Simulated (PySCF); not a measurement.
# C5H12BNO: runs on many settings

Which settings matter for C5H12BNO (`CC#C[B@H-]([NH3+])OCC`), and how do bad ones show?

Programs: PySCF 2.14.0, with density-fitted response routines of our own. Each step states its level of theory. These are calculated values for one molecule in the gas phase, unless marked as measured. Atoms count from 0, in the outputs and in this text.

## 1. Starting geometry

20 atoms, charge 0, multiplicity 1; geometry from: GFN2-xTB.

Bonds of the start (Å): C0–C1 1.45, C1–C2 1.20, C2–B3 1.55, B3–N4 1.84, B3–O5 1.40, O5–C6 1.40, C6–C7 1.53, C0–H8 1.09, C0–H9 1.09, C0–H10 1.09, B3–H11 1.20, N4–H12 1.01, N4–H13 1.01, N4–H14 1.01, C6–H15 1.11, C6–H16 1.10, C7–H17 1.09, C7–H18 1.09, C7–H19 1.09.

## 2. Shielding tensors: OLYP/pcSseg-1

Job settings and geometry (Å):

```
{"job": {"kind": "nmr", "xc": "OLYP", "basis": "pcSseg-1", "pop": false, "scf": {"damp": 2.0, "max_cycle": 76}}, "charge": 0, "multiplicity": 1}
C      3.731783    -0.225916    -1.509322
C      2.408277     0.100686    -1.010746
C      1.311572     0.374136    -0.598199
B     -0.117179     0.719056    -0.118639
N      0.254261     1.577133     1.460998
O     -0.856228    -0.407433     0.279065
C     -2.243230    -0.344190     0.423244
C     -2.852628    -1.724110     0.194923
H      3.792137    -1.290220    -1.738045
H      3.942926     0.340232    -2.417337
H      4.488147     0.015192    -0.760885
H     -0.688702     1.578830    -0.723417
H      0.491666     0.827011     2.097854
H     -0.549926     2.091748     1.795788
H      1.047177     2.188625     1.317562
H     -2.501720     0.000698     1.441474
H     -2.676924     0.375481    -0.288295
H     -2.435281    -2.434041     0.904546
H     -2.619185    -2.066355    -0.809745
H     -3.932092    -1.685885     0.320387
```

Method: GIAO OLYP/pcSseg-1 NMR shielding, non-relativistic, gas phase.

Started as:

```bash
OMP_NUM_THREADS=1 python probes_run.py task.json out
```

The driver reads the jobs from task.json and runs them one after another.

The program printed:

```text
damping 2.00 in the first 6 cycles
final grid: 153912 points
cycle   1  E = -352.1817336793  dE =  6.535e-01  |g| = 9.309e-01  |ddm| = 4.057e+00
cycle   2  E = -350.3246032468  dE =  1.857e+00  |g| = 3.075e+00  |ddm| = 1.856e+00
cycle   3  E = -322.4171006558  dE =  2.791e+01  |g| = 1.041e+01  |ddm| = 7.839e+00
cycle   4  E = -159.0698352576  dE =  1.633e+02  |g| = 2.513e+01  |ddm| = 2.232e+01
cycle   5  E = 71.3883787551  dE =  2.305e+02  |g| = 1.634e+01  |ddm| = 3.536e+01
cycle   6  E = -36.8148368218  dE = -1.082e+02  |g| = 2.233e+01  |ddm| = 5.152e+01
cycle   7  E = -75.2717561702  dE = -3.846e+01  |g| = 2.719e+01  |ddm| = 4.712e+01
cycle   8  E = -306.0442258455  dE = -2.308e+02  |g| = 9.788e+00  |ddm| = 5.274e+01
cycle   9  E = -287.0274764318  dE =  1.902e+01  |g| = 1.143e+01  |ddm| = 1.281e+02
cycle  10  E = -316.1173699337  dE = -2.909e+01  |g| = 8.377e+00  |ddm| = 1.345e+02
cycle  11  E = -295.5988398269  dE =  2.052e+01  |g| = 1.096e+01  |ddm| = 4.782e+01
cycle  12  E = -339.0523823484  dE = -4.345e+01  |g| = 4.334e+00  |ddm| = 4.683e+01
cycle  13  E = -330.3128212915  dE =  8.740e+00  |g| = 6.315e+00  |ddm| = 2.351e+01
cycle  14  E = -350.4006444432  dE = -2.009e+01  |g| = 2.611e+00  |ddm| = 2.004e+01
cycle  15  E = -346.4423171220  dE =  3.958e+00  |g| = 2.674e+00  |ddm| = 1.663e+01
cycle  16  E = -352.1844176272  dE = -5.742e+00  |g| = 8.641e-01  |ddm| = 1.649e+01
cycle  17  E = -352.2024732707  dE = -1.806e-02  |g| = 8.634e-01  |ddm| = 1.901e+00
cycle  18  E = -352.3521217879  dE = -1.496e-01  |g| = 3.990e-01  |ddm| = 1.101e+00
cycle  19  E = -352.3898073199  dE = -3.769e-02  |g| = 1.017e-01  |ddm| = 3.913e-01
cycle  20  E = -352.3919734069  dE = -2.166e-03  |g| = 3.019e-02  |ddm| = 1.172e-01
cycle  21  E = -352.3921686744  dE = -1.953e-04  |g| = 7.170e-03  |ddm| = 4.044e-02
cycle  22  E = -352.3921791529  dE = -1.048e-05  |g| = 2.186e-03  |ddm| = 1.012e-02
cycle  23  E = -352.3921801996  dE = -1.047e-06  |g| = 7.794e-04  |ddm| = 2.592e-03
cycle  24  E = -352.3921803424  dE = -1.429e-07  |g| = 1.548e-04  |ddm| = 1.003e-03
cycle  25  E = -352.3921803468  dE = -4.374e-09  |g| = 6.029e-05  |ddm| = 1.731e-04
cycle  26  E = -352.3921803477  dE = -8.373e-10  |g| = 1.820e-05  |ddm| = 6.419e-05
converged SCF energy = -352.3921803477

GIAO shielding tensors (ppm)
atom      isotropic    diamagn.    paramagn.     s11        s22        s33       span
  0 C      176.348     253.643     -77.295    167.752    168.279    193.011     25.259
  1 C       91.815     275.305    -183.490      9.482     12.695    253.269    243.787
  2 C       92.697     260.021    -167.324      2.567      5.410    270.115    267.548
  3 B      100.886     193.374     -92.489     89.935     97.907    114.815     24.880
  4 N      205.431     318.137    -112.706    183.941    215.054    217.299     33.358
  5 O      232.195     401.171    -168.976    162.255    247.295    287.036    124.781
  6 C      112.680     241.967    -129.287     80.044     98.297    159.699     79.654
  7 C      161.514     245.532     -84.018    144.377    158.141    182.024     37.646
  8 H       29.647      30.996      -1.349     24.731     28.309     35.900     11.168
  9 H       29.683      27.900       1.784     24.788     28.118     36.144     11.356
 10 H       29.819      29.073       0.747     24.900     28.507     36.051     11.152
 11 H       28.076      32.961      -4.885     27.426     27.582     29.220      1.794
 12 H       30.069      32.640      -2.571     26.685     27.478     36.044      9.359
 13 H       28.896      31.177      -2.281     22.977     26.227     37.482     14.505
 14 H       29.682      31.188      -1.506     24.358     27.091     37.596     13.238
 15 H       27.703      30.384      -2.681     22.302     28.324     32.483     10.181
 16 H       27.854      30.445      -2.591     23.853     28.336     31.373      7.520
 17 H       30.310      30.020       0.290     27.076     28.882     34.971      7.895
 18 H       30.333      30.312       0.021     27.172     28.909     34.918      7.746
 19 H       30.806      26.887       3.919     27.212     28.100     37.106      9.894
```

Wall time 66 s (1 thread of Arm Neoverse V1, shared host); peak memory 0.72 GiB.

Despite a damping factor outside the range 0 to 1, the SCF converged in 26 cycles.

Shifts follow as δ = σ(reference) − σ, with reference shieldings (ppm) from runs at the same level and on the same kind of geometry: 1H TMS 31.74, 13C TMS 183.3, 15N NH3 267.0, 17O H2O 336.0, 11B BF3·OEt2 97.4. The references are single molecules in the gas phase, so shifts against H2O, NH3, PH3, H3PO4 or CFCl3 are not on the usual liquid scales and can be off by tens of ppm. Atoms listed in one row are averaged.

```
        atoms                                     environment  σ (ppm)  δ (ppm)
           C1                                   alkyne carbon     91.8     91.5
           C2                                   alkyne carbon     92.7     90.6
           C6                             sp3 CH2 bonded to O    112.7     70.6
           C7                                   methyl carbon    161.5     21.8
           C0                       propargylic methyl carbon    176.3      7.0
          H15              hydrogen on an sp3 CH2 bonded to O    27.70     4.04
          H16              hydrogen on an sp3 CH2 bonded to O    27.85     3.89
          H11           hydrogen on a boron bonded to C, N, O    28.08     3.67
H12, H13, H14  hydrogen on a donor nitrogen of a Lewis adduct    29.55     2.19
  H8, H9, H10         hydrogen on a propargylic methyl carbon    29.72     2.03
H17, H18, H19                     hydrogen on a methyl carbon    30.48     1.26
           B3                      boron bonded to C, N, O, H    100.9     -3.5
           N4                donor nitrogen of a Lewis adduct    205.4     61.6
           O5                           oxygen bonded to C, B    232.2    103.8
```

## 3. J couplings: BHandHLYP/def2-SVP

Same as in step 2 but for these lines:

```diff
@@ -1,2 +1,2 @@
-{"job": {"kind": "nmr", "xc": "OLYP", "basis": "pcSseg-1", "pop": false, "scf": {"damp": 2.0, "max_cycle": 76}}, "charge": 0, "multiplicity": 1}
+{"job": {"kind": "j", "xc": "BHandHLYP", "basis": "def2-SVP", "scf": {"level_shift": 0.3}}, "charge": 0, "multiplicity": 1}
 C      3.731783    -0.225916    -1.509322
```

Method: BHandHLYP/def2-SVP indirect spin-spin coupling, non-relativistic, gas phase.

The program printed:

```text
final grid: 153912 points
cycle   1  E = -351.9612208512  dE =  1.001e+00  |g| = 7.626e-01  |ddm| = 4.405e+00
cycle   2  E = -352.0651305132  dE = -1.039e-01  |g| = 4.924e-01  |ddm| = 1.153e+00
cycle   3  E = -352.1094993400  dE = -4.437e-02  |g| = 7.402e-02  |ddm| = 3.404e-01
cycle   4  E = -352.1111798709  dE = -1.681e-03  |g| = 2.177e-02  |ddm| = 1.342e-01
cycle   5  E = -352.1113533959  dE = -1.735e-04  |g| = 5.863e-03  |ddm| = 5.473e-02
cycle   6  E = -352.1113711859  dE = -1.779e-05  |g| = 2.512e-03  |ddm| = 1.917e-02
cycle   7  E = -352.1113745218  dE = -3.336e-06  |g| = 9.601e-04  |ddm| = 7.632e-03
cycle   8  E = -352.1113751748  dE = -6.531e-07  |g| = 4.113e-04  |ddm| = 3.506e-03
cycle   9  E = -352.1113753407  dE = -1.659e-07  |g| = 1.997e-04  |ddm| = 1.492e-03
cycle  10  E = -352.1113753911  dE = -5.039e-08  |g| = 1.063e-04  |ddm| = 6.599e-04
cycle  11  E = -352.1113754064  dE = -1.536e-08  |g| = 5.675e-05  |ddm| = 3.160e-04
cycle  12  E = -352.1113754113  dE = -4.830e-09  |g| = 2.723e-05  |ddm| = 1.706e-04
cycle  13  E = -352.1113754124  dE = -1.140e-09  |g| = 1.252e-05  |ddm| = 8.522e-05
cycle  14  E = -352.1113754126  dE = -2.335e-10  |g| = 6.667e-06  |ddm| = 3.971e-05
level shift removed, Fock matrix diagonalised once more
converged SCF energy = -352.1113754126

Indirect spin-spin couplings (Hz)
  i      j    bonds     total        FC       PSO       DSO        SD
  0 C    1 C    1    169.278   170.521    -1.423     0.180         -
  0 C    2 C    2     12.259    12.638    -0.240    -0.139         -
  0 C    3 B    3      3.950     3.910     0.067    -0.060     0.033
  0 C    4 N    4      1.318     1.310    -0.003     0.011     0.000
  0 C    5 O    4      1.467     1.452     0.002     0.013         -
  0 C    8 H    1    185.636   184.121     0.936     0.579         -
  0 C    9 H    1    185.506   183.984     0.944     0.578         -
  0 C   10 H    1    183.829   182.272     0.973     0.584         -
  0 C   11 H    4     -1.533    -1.465     0.105    -0.172         -
  0 C   13 H    5     -0.295    -0.213     0.154    -0.236         -
  1 C    2 C    1    374.819   369.530     5.165     0.124         -
  1 C    3 B    2     21.118    20.154     0.819    -0.106     0.251
  1 C    4 N    3     -5.624    -5.682     0.061     0.012    -0.014
  1 C    5 O    3     -7.137    -7.356     0.202     0.017         -
  1 C    6 C    4      1.005     1.001     0.063    -0.059         -
  1 C    8 H    2    -21.767   -21.552    -0.042    -0.173         -
  1 C    9 H    2    -21.497   -21.275    -0.044    -0.178         -
  1 C   10 H    2    -21.599   -21.394    -0.028    -0.177         -
  1 C   11 H    3      6.050     5.765     0.550    -0.265         -
  1 C   12 H    4     -0.319    -0.301     0.073    -0.091         -
  1 C   13 H    4      0.823     0.918     0.268    -0.364         -
  1 C   14 H    4     -0.217    -0.146    -0.104     0.033         -
  2 C    3 B    1    196.979   197.241    -0.990     0.324     0.404
  2 C    4 N    2     -3.553    -3.606     0.021    -0.026     0.058
  2 C    5 O    2    -14.703   -14.681     0.014    -0.036         -
  2 C    6 C    3     10.802    10.810     0.045    -0.053         -
  2 C    7 C    4     -0.376    -0.376     0.025    -0.026         -
  2 C    8 H    3     11.181    11.068     0.515    -0.402         -
  2 C    9 H    3     11.265    11.156     0.513    -0.403         -
  2 C   10 H    3     11.028    10.905     0.526    -0.403         -
  2 C   11 H    2     -1.877    -1.801    -0.157     0.080         -
  2 C   12 H    3      0.754     0.643    -0.007     0.118         -
  2 C   13 H    3      4.462     4.539     0.278    -0.354         -
  2 C   14 H    3      1.034     0.818    -0.067     0.283         -
  2 C   15 H    4     -0.358    -0.298     0.160    -0.220         -
  2 C   16 H    4     -0.452    -0.427     0.089    -0.115         -
  3 B    4 N    1     -1.062    -0.507    -0.116    -0.098    -0.341
  3 B    5 O    1    -37.746   -40.264     2.708    -0.165    -0.025
  3 B    6 C    2      0.747     0.938    -0.144    -0.051     0.005
  3 B    7 C    3      6.765     6.765     0.086    -0.098     0.011
  3 B    8 H    4     -2.639    -2.577     0.124    -0.202     0.016
  3 B    9 H    4     -2.739    -2.682     0.113    -0.185     0.015
  3 B   10 H    4     -2.483    -2.415     0.123    -0.206     0.015
  3 B   11 H    1    190.032   189.574    -1.183     1.329     0.313
  3 B   12 H    2     -1.661    -1.748     0.017     0.034     0.036
  3 B   13 H    2     -1.379    -1.343     0.043    -0.101     0.022
  3 B   14 H    2     -1.176    -1.229     0.078    -0.048     0.022
  3 B   15 H    3     -0.213    -0.036     0.070    -0.236    -0.011
  3 B   16 H    3      3.205     3.252    -0.220     0.181    -0.006
  3 B   17 H    4     -0.375    -0.310     0.291    -0.386     0.030
  3 B   18 H    4     -0.318    -0.269     0.152    -0.208     0.007
  3 B   19 H    4      0.749     0.853     0.300    -0.412     0.007
  4 N    5 O    2      7.781     7.770    -0.110     0.009     0.112
  4 N    6 C    3      0.799     0.801    -0.009     0.001     0.006
  4 N    8 H    5     -0.784    -0.810    -0.035     0.059     0.003
  4 N    9 H    5     -0.869    -0.890    -0.033     0.052     0.002
  4 N   10 H    5     -2.625    -2.641    -0.005     0.015     0.006
  4 N   11 H    2     -6.092    -6.069     0.027    -0.042    -0.008
  4 N   12 H    1   -100.139   -98.043    -1.916    -0.245     0.065
  4 N   13 H    1    -97.783   -95.527    -2.092    -0.230     0.065
  4 N   14 H    1   -100.846   -98.723    -1.955    -0.229     0.061
  4 N   16 H    4     -0.237    -0.245    -0.025     0.025     0.008
  5 O    6 C    1      1.150     1.786    -0.497    -0.139         -
  5 O    7 C    2    -13.497   -13.632     0.143    -0.008         -
  5 O    8 H    5     -2.809    -2.836     0.011     0.016         -
  5 O    9 H    5     -1.470    -1.504    -0.036     0.071         -
  5 O   10 H    5     -0.572    -0.611    -0.020     0.059         -
  5 O   11 H    2     -0.354    -0.681     0.279     0.048         -
  5 O   12 H    3     -0.387    -0.276     0.027    -0.138         -
  5 O   13 H    3      0.538     0.521    -0.025     0.043         -
  5 O   14 H    3     -1.883    -2.071    -0.029     0.217         -
  5 O   15 H    2     -6.007    -5.483    -0.604     0.080         -
  5 O   16 H    2     -1.827    -1.323    -0.607     0.103         -
  5 O   17 H    3     -2.301    -2.167    -0.089    -0.045         -
  5 O   18 H    3     -2.179    -2.109    -0.036    -0.035         -
  5 O   19 H    3    -12.946   -13.122    -0.065     0.242         -
  6 C    7 C    1    106.568   106.792    -0.421     0.198         -
  6 C   11 H    3      8.645     8.645    -0.086     0.086         -
  6 C   15 H    1    187.329   186.169     0.145     1.015         -
  6 C   16 H    1    189.870   188.809     0.060     1.001         -
  6 C   17 H    2     -9.838    -9.795     0.074    -0.117         -
  6 C   18 H    2     -9.780    -9.742     0.074    -0.112         -
  6 C   19 H    2     -2.830    -2.876     0.174    -0.128         -
  7 C   14 H    5     -0.173    -0.097     0.211    -0.287         -
  7 C   15 H    2     -5.086    -5.020     0.102    -0.168         -
  7 C   16 H    2     -6.018    -5.942     0.102    -0.178         -
  7 C   17 H    1    180.429   178.936     0.835     0.658         -
  7 C   18 H    1    182.211   180.758     0.797     0.657         -
  7 C   19 H    1    173.900   172.312     0.962     0.626         -
  8 H    9 H    2    -17.035   -16.468     2.302    -2.869         -
  8 H   10 H    2    -17.210   -16.649     2.299    -2.860         -
  8 H   11 H    5      0.573     0.853     0.456    -0.736         -
  8 H   12 H    6     -0.204    -0.055     0.211    -0.360         -
  8 H   14 H    6     -0.208    -0.002     0.339    -0.545         -
  8 H   16 H    7     -0.182    -0.015     0.273    -0.440         -
  9 H   10 H    2    -16.967   -16.403     2.304    -2.867         -
  9 H   11 H    5      2.645     2.809     0.187    -0.351         -
  9 H   12 H    6     -0.278    -0.045     0.426    -0.659         -
  9 H   13 H    6     -0.187     0.087     0.548    -0.822         -
  9 H   15 H    7     -0.215    -0.000     0.402    -0.617         -
 10 H   11 H    5      0.758     1.033     0.451    -0.725         -
 10 H   13 H    6      0.242     0.494     0.497    -0.749         -
 10 H   16 H    7     -0.155     0.049     0.367    -0.571         -
 10 H   19 H    8     -0.168     0.002     0.345    -0.514         -
 11 H   12 H    3      2.556     3.189     1.494    -2.127         -
 11 H   13 H    3      1.475     1.312    -0.103     0.266         -
 11 H   14 H    3      0.107     0.184     0.383    -0.460         -
 11 H   15 H    4     -0.196    -0.023     0.327    -0.500         -
 11 H   16 H    4      0.208    -0.412    -1.270     1.890         -
 11 H   17 H    5     -0.245     0.121     0.796    -1.162         -
 11 H   19 H    5     -0.309    -0.079     0.551    -0.782         -
 12 H   13 H    2    -10.504    -9.649     4.014    -4.868         -
 12 H   14 H    2    -11.297   -10.441     3.996    -4.852         -
 12 H   15 H    5      0.194    -0.019    -0.512     0.725         -
 12 H   16 H    5     -0.334    -0.012     0.736    -1.058         -
 12 H   18 H    6     -0.218     0.002     0.504    -0.724         -
 12 H   19 H    6     -0.188     0.009     0.465    -0.662         -
 13 H   14 H    2    -10.553    -9.647     4.150    -5.056         -
 13 H   15 H    5      0.445    -0.025    -1.124     1.594         -
 13 H   17 H    6     -0.150     0.004     0.342    -0.497         -
 13 H   18 H    6     -0.237     0.008     0.588    -0.833         -
 14 H   15 H    5     -0.469    -0.113     0.872    -1.228         -
 14 H   16 H    5     -0.335    -0.001     0.791    -1.124         -
 14 H   17 H    6     -0.281     0.007     0.673    -0.961         -
 14 H   18 H    6     -0.244     0.059     0.715    -1.019         -
 14 H   19 H    6     -0.255     0.048     0.737    -1.040         -
 15 H   16 H    2    -10.249    -9.888     1.455    -1.816         -
 15 H   17 H    3      3.795     3.893     0.320    -0.418         -
 15 H   18 H    3      9.804    10.738     1.882    -2.816         -
 15 H   19 H    3      1.340     1.401     0.319    -0.380         -
 16 H   17 H    3     10.092    11.035     1.882    -2.825         -
 16 H   18 H    3      3.755     3.854     0.319    -0.419         -
 16 H   19 H    3      1.539     1.623     0.325    -0.409         -
 17 H   18 H    2    -13.914   -13.391     2.044    -2.566         -
 17 H   19 H    2    -13.478   -12.882     2.155    -2.751         -
 18 H   19 H    2    -13.511   -12.899     2.149    -2.761         -
```

Wall time 55 s (1 thread of Arm Neoverse V1, shared host); peak memory 0.9 GiB.

This basis has no tight s functions, so the Fermi-contact terms are rough.

Beyond four bonds or across contacts, the largest of 1 Hz or more: O5–H8 -2.8 Hz, H9–H11 2.6 Hz, N4–H10 -2.6 Hz, O5–H9 -1.5 Hz.

Couplings of 1 Hz or more over one to four bonds, nine at most for each number, with means over like pairs (isotopes 11B, 13C, 1H, 15N, 17O):

```
   pair  bonds  J (Hz)  Fermi contact (Hz)  dihedral (°)
  C1–C2      1   374.8               369.5             –
  C2–B3      1   197.0               197.2             –
 B3–H11      1   190.0               189.6             –
 C6–H16      1   189.9               188.8             –
 C6–H15      1   187.3               186.2             –
  C0–H8      1   185.0               183.5             –
 C7–H17      1   178.8               177.3             –
  C0–C1      1   169.3               170.5             –
  C6–C7      1   106.6               106.8             –
  C1–H8      2   -21.6               -21.4             –
  C1–B3      2    21.1                20.2             –
  H8–H9      2   -17.1               -16.5             –
  C2–O5      2   -14.7               -14.7             –
H17–H18      2   -13.6               -13.1             –
  O5–C7      2   -13.5               -13.6             –
  C0–C2      2    12.3                12.6             –
H12–H13      2   -10.8                -9.9             –
H15–H16      2   -10.2                -9.9             –
  C2–H8      3    11.2                11.0             –
  C2–C6      3    10.8                10.8          -164
 C6–H11      3     8.6                 8.6           -23
  C1–O5      3    -7.1                -7.4             –
  B3–C7      3     6.8                 6.8           153
 C1–H11      3     6.0                 5.8             –
 O5–H17      3    -5.8                -5.8             –
  C1–N4      3    -5.6                -5.7             –
H16–H17      3     5.1                 5.5             –
  B3–H8      4    -2.6                -2.6             –
 C0–H11      4    -1.5                -1.5             –
  C0–O5      4     1.5                 1.5             –
  C0–N4      4     1.3                 1.3             –
  C1–C6      4     1.0                 1.0             –
```

Means hide unlike values in this fixed geometry: O5–H17 from -12.9 to -2.2 Hz; H16–H17 from 1.5 to 10.1 Hz. They hold only if the pairs exchange fast.

The spin-dipole term was solved for some atoms only; pairs without it lack that part.

The response was solved for the nuclei of B, C, H, N alone, so couplings that need other nuclei can be missing.

Quadrupole couplings from the field gradients of the same density:

```
atom  isotope  eQq/h (MHz)     η
  O5      17O       -9.804  0.42
  N4      14N       -3.194  0.04
  B3      11B        2.695  0.39
```

Shifts (OLYP/pcSseg-1, unscaled) and these couplings together give the proton spectrum at 300 MHz below. Couplings to quadrupolar nuclei are left out.

1H NMR δ 4.04 (dq, J = 10.2, 5.0 Hz, 1H), 3.89 (dq, J = 10.2, 5.1 Hz, 1H), 3.67 (br, 1H), 2.19 (br s, 3H), 2.03 (s, 3H), 1.26 (t, J = 5.1 Hz, 3H).

(Part 1 of 2 ends here.)
